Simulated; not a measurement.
# CH4S2Sn: an energy map over angle S2–Sn3–S4 and change of the bonds Sn3–S2, Sn3–S4, all alike

Aim: map the energy of CH₄S₂Sn, SMILES C[S][Sn][SH] over two coordinates, and find its wells, ridges and stiffness.

Method: RKS PBE-D4/def2-SVP; program: unnamed code.

## (1) Starting geometry

8 atoms, charge 0, spin multiplicity 1.

Atoms are counted from 1 here; the program's logs count them from 0.

Bond lengths: C1–S2 1.829 Å, C1–H5 1.108 Å, C1–H6 1.108 Å, C1–H7 1.108 Å, S2–Sn3 2.482 Å, Sn3–S4 2.489 Å, S4–H8 1.363 Å. Angles: S2–C1–H5 111.5°, S2–C1–H6 111.5°, S2–C1–H7 107.1°, H5–C1–H6 109.7°, H5–C1–H7 108.4°, H6–C1–H7 108.4°, C1–S2–Sn3 109.3°, S2–Sn3–S4 100.9°, Sn3–S4–H8 97.9°.

Coordinates:

```mol
CH4S2Sn
  3D, bonds by distance, orders not assigned

  8  7  0  0  0  0  0  0  0  0999 V2000
    0.2970    1.0267   -0.3790 C   0  0
    0.7689    0.7527    1.3670 S   0  0
    0.0932   -1.5359    2.0482 Sn  0  0
   -0.9366   -2.3711   -0.0579 S   0  0
   -0.8004    0.9625   -0.5187 H   0  0
    0.8023    0.3081   -1.0549 H   0  0
    0.6246    2.0499   -0.6482 H   0  0
   -0.7567   -1.2501   -0.8123 H   0  0
  1  2  8  0
  1  5  8  0
  1  6  8  0
  1  7  8  0
  2  3  8  0
  3  4  8  0
  4  8  8  0
M  END
```

This geometry comes from a loose relaxation at PBE in a small basis, which is not shown.

## (2) Relaxing the molecule

input.yaml reads:

```yaml
crystal:
  periodic: [false, false, false]
  atoms:
    - { symbol: C, position_ang: [0.297019, 1.026727, -0.379049] }
    - { symbol: S, position_ang: [0.768911, 0.752659, 1.367048] }
    - { symbol: Sn, position_ang: [0.093157, -1.535851, 2.048234] }
    - { symbol: S, position_ang: [-0.936629, -2.371071, -0.057903] }
    - { symbol: H, position_ang: [-0.800362, 0.962476, -0.518716] }
    - { symbol: H, position_ang: [0.802252, 0.308091, -1.054889] }
    - { symbol: H, position_ang: [0.62456, 2.049897, -0.648246] }
    - { symbol: H, position_ang: [-0.756708, -1.250129, -0.812281] }
basis:
  gaussian: { orbitals: def2-SVP }
hamiltonian:
  xc: pbe
  dispersion: d4
output:
  forces: true
relax:
  f_tol: 0.003
  max_steps: 120
```

Started as:

```console
dft run input.yaml --threads 1 --pin off --max-ram 2560MiB --backend cpu --events-out ev --progress --plain --runs-dir out
```

What it wrote, shortened:

```text
Warning: RAYON_NUM_THREADS=1 ignored (pool sized by the plan → 1); use --threads N
[...]
Functional definition: PBE
[...]
1091 factors; their error is unknown
[...]
mean field -28587.78185896 eV, -1050.5816058222 hartree, gradient 4.7e-5 eV, S^2 0.000000; 0 other end points of the search recorded, 0 dependent functions left out
[...]
reference -28587.78189126 eV, -1050.5816070094 hartree; 32, 32 occupied and 64, 64 virtual orbitals, 1091 factors
relax step   1: F+E_penalty+E_count = -28588.03645154 eV  Δ(F+E_penalty+E_count) = +0.000e0 eV  max|allowed force component| = 2.170e-2 eV/Å  Δτ_max = 0.0000 Å  (28 SCF iters, accepted)
[...]
relax step   4: F+E_penalty+E_count = -28588.03638208 eV  Δ(F+E_penalty+E_count) = +9.259e-5 eV  max|allowed force component| = 4.532e-2 eV/Å  Δτ_max = 0.0072 Å  (24 SCF iters, rejected (line search))
[...]
relax step   5: F+E_penalty+E_count = -28588.03648861 eV  Δ(F+E_penalty+E_count) = -1.393e-5 eV  max|allowed force component| = 1.445e-3 eV/Å  Δτ_max = 0.0035 Å  (21 SCF iters, accepted)
1091 factors; their error is unknown
mean field -28587.78161894 eV, -1050.5815970016 hartree, gradient 8.6e-5 eV, S^2 0.000000; 1 other end points of the search recorded, 0 dependent functions left out
[...]
reference -28587.78165124 eV, -1050.5815981886 hartree; 32, 32 occupied and 64, 64 virtual orbitals, 1091 factors
Total energy: -28588.03652091 eV, -1050.5909644762 hartree
Atom 0 at     0.296562     1.024741    -0.378992 Å, force     0.000075     0.001445    -0.000935 eV/Å
Atom 1 at     0.768896     0.751901     1.366761 Å, force     0.000611     0.000722     0.000454 eV/Å
Atom 2 at     0.093419    -1.536011     2.048594 Å, force    -0.000420    -0.001267    -0.000491 eV/Å
Atom 3 at    -0.937260    -2.365999    -0.059552 Å, force    -0.000159     0.000963     0.000874 eV/Å
Atom 4 at    -0.800885     0.958135    -0.518307 Å, force     0.000178    -0.000606     0.000032 eV/Å
Atom 5 at     0.802552     0.306485    -1.054512 Å, force     0.000034    -0.000126     0.000482 eV/Å
Atom 6 at     0.622116     2.048115    -0.649236 Å, force    -0.000249     0.000089     0.000124 eV/Å
Atom 7 at    -0.753200    -1.244568    -0.810558 Å, force    -0.000070    -0.001220    -0.000540 eV/Å
Dipole moment:     0.022643     0.118682    -0.070161 e Å
```

Run time: 20 s. Hardware: 1 thread of Arm Neoverse V1, shared host; peak memory 0.14 GiB.

Energy and force along the way:

```csv
step,energy from step 1 (eV),largest force component (eV/Å)
1,0.0000,0.0217
2,0.0000,0.0104
3,0.0000,0.0072
4,0.0001,0.0453
5,0.0000,0.0014
```

Bonds that changed most:

```
  bond  before (Å)  after (Å)  change (Å)
 S4–H8       1.363      1.362      -0.001
S2–Sn3       2.482      2.481      -0.000
 C1–S2       1.829      1.829      -0.000
Sn3–S4       2.489      2.489      +0.000
 C1–H5       1.108      1.108      +0.000
 C1–H7       1.108      1.107      -0.000
 C1–H6       1.108      1.108      -0.000
```

## (3) The grid

- angle S2–Sn3–S4: 11 values from 55.8 to 145.8 °
- change of the bonds Sn3–S2, Sn3–S4, all alike: 11 values from −0.273 to 0.422 Å

Nothing else is relaxed (all other coordinates rigid). Energies count from the relaxed molecule at the same level. Points are written as (first, second).

Below, 3 of the grid's runs; all are launched alike.

## (4) Grid point (100.8°, 0.075 Å)

input.yaml reads:

```yaml
crystal:
  periodic: [false, false, false]
  atoms:
    - { symbol: C, position_ang: [0.317049, 1.09399, -0.399502] }
    - { symbol: S, position_ang: [0.789354, 0.821079, 1.346248] }
    - { symbol: Sn, position_ang: [0.093419, -1.536011, 2.048594] }
    - { symbol: S, position_ang: [-0.968337, -2.391101, -0.123027] }
    - { symbol: H, position_ang: [-0.780396, 1.027403, -0.538835] }
    - { symbol: H, position_ang: [0.823041, 0.375753, -1.075042] }
    - { symbol: H, position_ang: [0.64262, 2.117371, -0.669703] }
    - { symbol: H, position_ang: [-0.784302, -1.269697, -0.874077] }
basis:
  gaussian: { orbitals: def2-SVP }
hamiltonian:
  xc: pbe
  dispersion: d4
output:
  forces: true
```

Started as:

```console
dft run input.yaml --threads 1 --pin off --max-ram 2560MiB --backend cpu --events-out ev --progress --plain --runs-dir out
```

What it wrote, shortened:

```text
Warning: RAYON_NUM_THREADS=1 ignored (pool sized by the plan → 1); use --threads N
[...]
[... 1 set-up line as earlier in the session ...]
[...]
1091 factors; their error is unknown
[...]
mean field -28587.73596233 eV, -1050.5799191522 hartree, gradient 3.3e-5 eV, S^2 0.000000; 0 other end points of the search recorded, 0 dependent functions left out
[...]
reference -28587.73599484 eV, -1050.5799203468 hartree; 32, 32 occupied and 64, 64 virtual orbitals, 1091 factors
Total energy: -28587.98436854 eV, -1050.5890479120 hartree
Atom 0 at     0.317049     1.093990    -0.399502 Å, force    -0.023373    -0.062740     0.004983 eV/Å
Atom 1 at     0.789354     0.821079     1.346248 Å, force    -0.157661    -0.557171     0.185953 eV/Å
Atom 2 at     0.093419    -1.536011     2.048594 Å, force    -0.088525     0.392394    -0.729938 eV/Å
Atom 3 at    -0.968337    -2.391101    -0.123027 Å, force     0.249471     0.197849     0.514937 eV/Å
Atom 4 at    -0.780396     1.027403    -0.538835 Å, force     0.003814    -0.009026    -0.005574 eV/Å
Atom 5 at     0.823041     0.375753    -1.075042 Å, force    -0.010519    -0.003054    -0.000429 eV/Å
Atom 6 at     0.642620     2.117371    -0.669703 Å, force     0.004340     0.005555     0.006875 eV/Å
Atom 7 at    -0.784302    -1.269697    -0.874077 Å, force     0.022453     0.036192     0.023194 eV/Å
Dipole moment:     0.032967     0.086718    -0.001472 e Å
```

Wall time 3.4 s (1 thread of Arm Neoverse V1, shared host); peak memory 0.13 GiB.

On the map this point reads 5 kJ/mol.

## (5) Grid point (127.8°, 0.005 Å)

input.yaml reads:

```yaml
crystal:
  periodic: [false, false, false]
  atoms:
    - { symbol: C, position_ang: [0.66864, 1.448122, 0.235632] }
    - { symbol: S, position_ang: [0.966086, 0.788038, 1.915219] }
    - { symbol: Sn, position_ang: [0.093419, -1.536011, 2.048594] }
    - { symbol: S, position_ang: [-1.026166, -2.854306, 0.251651] }
    - { symbol: H, position_ang: [-0.414031, 1.497003, 0.003971] }
    - { symbol: H, position_ang: [1.188388, 0.846099, -0.536169] }
    - { symbol: H, position_ang: [1.078379, 2.476642, 0.211702] }
    - { symbol: H, position_ang: [-0.986433, -1.906851, -0.726225] }
basis:
  gaussian: { orbitals: def2-SVP }
hamiltonian:
  xc: pbe
  dispersion: d4
output:
  forces: true
```

Started as:

```console
dft run input.yaml --threads 1 --pin off --max-ram 2560MiB --backend cpu --events-out ev --progress --plain --runs-dir out
```

What it wrote, shortened:

```text
Warning: RAYON_NUM_THREADS=1 ignored (pool sized by the plan → 1); use --threads N
[...]
[... 1 set-up line as earlier in the session ...]
[...]
1091 factors; their error is unknown
[...]
mean field -28587.37691568 eV, -1050.5667244312 hartree, gradient 4.0e-5 eV, S^2 0.000000; 0 other end points of the search recorded, 0 dependent functions left out
[...]
reference -28587.37695017 eV, -1050.5667256988 hartree; 32, 32 occupied and 64, 64 virtual orbitals, 1091 factors
Total energy: -28587.59980762 eV, -1050.5749155589 hartree
Atom 0 at     0.668640     1.448122     0.235632 Å, force     0.038597     0.225355    -0.153031 eV/Å
Atom 1 at     0.966086     0.788038     1.915219 Å, force    -0.227686    -0.164303    -0.485854 eV/Å
Atom 2 at     0.093419    -1.536011     2.048594 Å, force     0.203821    -0.535957     1.241360 eV/Å
Atom 3 at    -1.026166    -2.854306     0.251651 Å, force     0.049360     0.451728    -0.380955 eV/Å
Atom 4 at    -0.414031     1.497003     0.003971 Å, force     0.045253     0.000338     0.003852 eV/Å
Atom 5 at     1.188388     0.846099    -0.536169 Å, force    -0.023692     0.028859     0.027413 eV/Å
Atom 6 at     1.078379     2.476642     0.211702 Å, force    -0.016635     0.020431    -0.074123 eV/Å
Atom 7 at    -0.986433    -1.906851    -0.726225 Å, force    -0.069018    -0.026451    -0.178662 eV/Å
Dipole moment:     0.003733     0.251964    -0.284340 e Å
```

Wall time 2.8 s (1 thread of Arm Neoverse V1, shared host); peak memory 0.12 GiB.

Energy on the map's scale: 42 kJ/mol.

## (6) Point (100.8°, 0.005 Å)

input.yaml reads:

```yaml
crystal:
  periodic: [false, false, false]
  atoms:
    - { symbol: C, position_ang: [0.29799, 1.029439, -0.380268] }
    - { symbol: S, position_ang: [0.770296, 0.756529, 1.365482] }
    - { symbol: Sn, position_ang: [0.093419, -1.536011, 2.048594] }
    - { symbol: S, position_ang: [-0.939351, -2.367757, -0.063741] }
    - { symbol: H, position_ang: [-0.799455, 0.962852, -0.519601] }
    - { symbol: H, position_ang: [0.803982, 0.311202, -1.055807] }
    - { symbol: H, position_ang: [0.623561, 2.05282, -0.650469] }
    - { symbol: H, position_ang: [-0.755316, -1.246352, -0.814791] }
basis:
  gaussian: { orbitals: def2-SVP }
hamiltonian:
  xc: pbe
  dispersion: d4
output:
  forces: true
```

Started as:

```console
dft run input.yaml --threads 1 --pin off --max-ram 2560MiB --backend cpu --events-out ev --progress --plain --runs-dir out
```

What it wrote, shortened:

```text
Warning: RAYON_NUM_THREADS=1 ignored (pool sized by the plan → 1); use --threads N
[...]
[... 1 set-up line as earlier in the session ...]
[...]
1091 factors; their error is unknown
[...]
mean field -28587.78181019 eV, -1050.5816040301 hartree, gradient 4.7e-5 eV, S^2 0.000000; 0 other end points of the search recorded, 0 dependent functions left out
[...]
reference -28587.78184250 eV, -1050.5816052175 hartree; 32, 32 occupied and 64, 64 virtual orbitals, 1091 factors
Total energy: -28588.03627560 eV, -1050.5909554613 hartree
Atom 0 at     0.297990     1.029439    -0.380268 Å, force    -0.001719    -0.003258    -0.000683 eV/Å
Atom 1 at     0.770296     0.756529     1.365482 Å, force    -0.011594    -0.042048     0.014463 eV/Å
Atom 2 at     0.093419    -1.536011     2.048594 Å, force    -0.006930     0.028598    -0.055303 eV/Å
Atom 3 at    -0.939351    -2.367757    -0.063741 Å, force     0.018936     0.016476     0.039660 eV/Å
Atom 4 at    -0.799455     0.962852    -0.519601 Å, force     0.000433    -0.001279    -0.000314 eV/Å
Atom 5 at     0.803982     0.311202    -1.055807 Å, force    -0.000734    -0.000417     0.000458 eV/Å
Atom 6 at     0.623561     2.052820    -0.650469 Å, force     0.000054     0.000409     0.000601 eV/Å
Atom 7 at    -0.755316    -1.246352    -0.814791 Å, force     0.001554     0.001519     0.001118 eV/Å
Dipole moment:     0.023322     0.116461    -0.065503 e Å
```

Wall time 3.3 s (1 thread of Arm Neoverse V1, shared host); peak memory 0.13 GiB.

On the map this point reads 0 kJ/mol.

## (7) All points together

107 points were computed, and 14 have no value (skipped by design, atoms too close, or no result). Energies in kJ/mol, from the relaxed molecule at the same level:

```tsv
change of the bonds Sn3–S2, Sn3–S4, all alike (Å) ↓, angle S2–Sn3–S4 (°) →	55.8	64.8	73.8	82.8	91.8	100.8	109.8	118.8	127.8	136.8	145.8
0.422	–	566	210	122	106	106	111	120	131	144	160
0.353	–	632	210	102	81	80	86	95	107	122	140
0.283	–	721	218	86	58	56	62	73	86	103	122
0.214	–	835	236	75	38	35	41	53	68	86	107
0.144	–	986	266	70	23	17	24	37	53	73	97
0.075	–	1177	310	75	14	5	12	26	44	67	92
0.005	–	1418	376	92	13	0	7	22	42	66	95
−0.065	–	1713	467	123	24	5	10	27	49	75	107
−0.134	–	–	590	173	48	21	25	42	66	95	129
−0.204	–	–	756	248	92	54	55	72	98	129	166
−0.273	–	–	974	351	159	106	104	120	146	179	219
```

The dipole moment (D) at each point:

| change of the bonds Sn3–S2, Sn3–S4, all alike (Å) ↓, angle S2–Sn3–S4 (°) → | 55.8 | 64.8 | 73.8 | 82.8 | 91.8 | 100.8 | 109.8 | 118.8 | 127.8 | 136.8 | 145.8 |
| --- | --- | --- | --- | --- | --- | --- | --- | --- | --- | --- | --- |
| 0.422 | – | 1.89 | 2.09 | 2.02 | 1.69 | 1.30 | 0.96 | 0.75 | 0.77 | 0.98 | 1.27 |
| 0.353 | – | 1.66 | 1.84 | 1.78 | 1.47 | 1.09 | 0.77 | 0.65 | 0.79 | 1.06 | 1.38 |
| 0.283 | – | 1.43 | 1.57 | 1.52 | 1.22 | 0.86 | 0.60 | 0.63 | 0.88 | 1.20 | 1.52 |
| 0.214 | – | 1.20 | 1.30 | 1.24 | 0.97 | 0.63 | 0.50 | 0.71 | 1.04 | 1.38 | 1.70 |
| 0.144 | – | 0.97 | 1.06 | 0.97 | 0.71 | 0.45 | 0.55 | 0.89 | 1.26 | 1.60 | 1.91 |
| 0.075 | – | 0.74 | 0.90 | 0.74 | 0.50 | 0.45 | 0.75 | 1.14 | 1.52 | 1.86 | 2.16 |
| 0.005 | – | 0.52 | 0.87 | 0.66 | 0.49 | 0.65 | 1.03 | 1.44 | 1.82 | 2.16 | 2.45 |
| −0.065 | – | 0.31 | 0.98 | 0.83 | 0.72 | 0.96 | 1.36 | 1.78 | 2.16 | 2.49 | 2.77 |
| −0.134 | – | – | 1.19 | 1.15 | 1.07 | 1.31 | 1.71 | 2.12 | 2.50 | 2.83 | 3.11 |
| −0.204 | – | – | 1.42 | 1.55 | 1.47 | 1.68 | 2.06 | 2.47 | 2.85 | 3.19 | 3.46 |
| −0.273 | – | – | 1.62 | 1.95 | 1.89 | 2.06 | 2.41 | 2.81 | 3.18 | 3.51 | 3.79 |

The largest force on an atom (eV/Å) at each point:

```tsv
change of the bonds Sn3–S2, Sn3–S4, all alike (Å) ↓, angle S2–Sn3–S4 (°) →	55.8	64.8	73.8	82.8	91.8	100.8	109.8	118.8	127.8	136.8	145.8
0.422	–	9.3	3.7	3.4	3.0	2.6	2.1	1.9	1.9	1.9	1.8
0.353	–	11.9	3.6	3.2	2.9	2.4	1.9	1.8	1.8	1.8	1.7
0.283	–	15.5	3.5	3.0	2.6	2.2	1.7	1.6	1.6	1.6	1.6
0.214	–	20.2	4.0	2.7	2.3	1.9	1.4	1.4	1.4	1.4	1.4
0.144	–	26.5	4.8	2.3	1.9	1.4	1.1	1.2	1.2	1.2	1.2
0.075	–	34.6	5.6	1.7	1.3	0.8	0.7	0.8	0.9	1.2	1.6
0.005	–	45.1	7.2	2.1	0.5	0.1	0.4	0.9	1.4	1.8	2.2
−0.065	–	58.1	9.5	2.7	1.0	0.9	1.3	1.8	2.2	2.6	3.0
−0.134	–	–	12.6	3.7	2.0	2.2	2.5	2.9	3.2	3.6	3.8
−0.204	–	–	17.1	5.0	3.6	3.8	4.0	4.2	4.5	4.7	4.9
−0.273	–	–	23.1	6.7	5.8	5.8	5.8	5.9	6.0	6.0	6.0
```

## (8) Summary of results

```
                                            quantity                                                                              value
                                        lowest point                                                        (100.8°, 0.005 Å), 0 kJ/mol
highest computed point (blank points may lie higher)                                    (64.8°, −0.065 Å), 1713 kJ/mol above the lowest
                                   dipole moment (D)  0.31 at (64.8°, −0.065 Å) to 3.79 at (145.8°, −0.273 Å); 0.65 at the lowest point
                     largest force on an atom (eV/Å)     0.1 at (100.8°, 0.005 Å) to 58.1 at (64.8°, −0.065 Å); 0.1 at the lowest point
                             time for the whole task                                                    15 min on 1 thread, shared host
```

**Reading.** The lowest computed point is at (100.8°, 0.005 Å), 0 kJ/mol from the relaxed molecule at the same level. The grid is coarse, so the true minimum lies between grid points and may sit elsewhere than the lowest one. It is the only kind of minimum in the scanned range. The highest computed point, (64.8°, −0.065 Å), lies 1713 kJ/mol above the lowest. Round the minimum the valley is somewhat tilted: raising angle S2–Sn3–S4 shifts the best value of the second coordinate downwards (coupling k₁₂/√(k₁₁k₂₂) about 0.1).
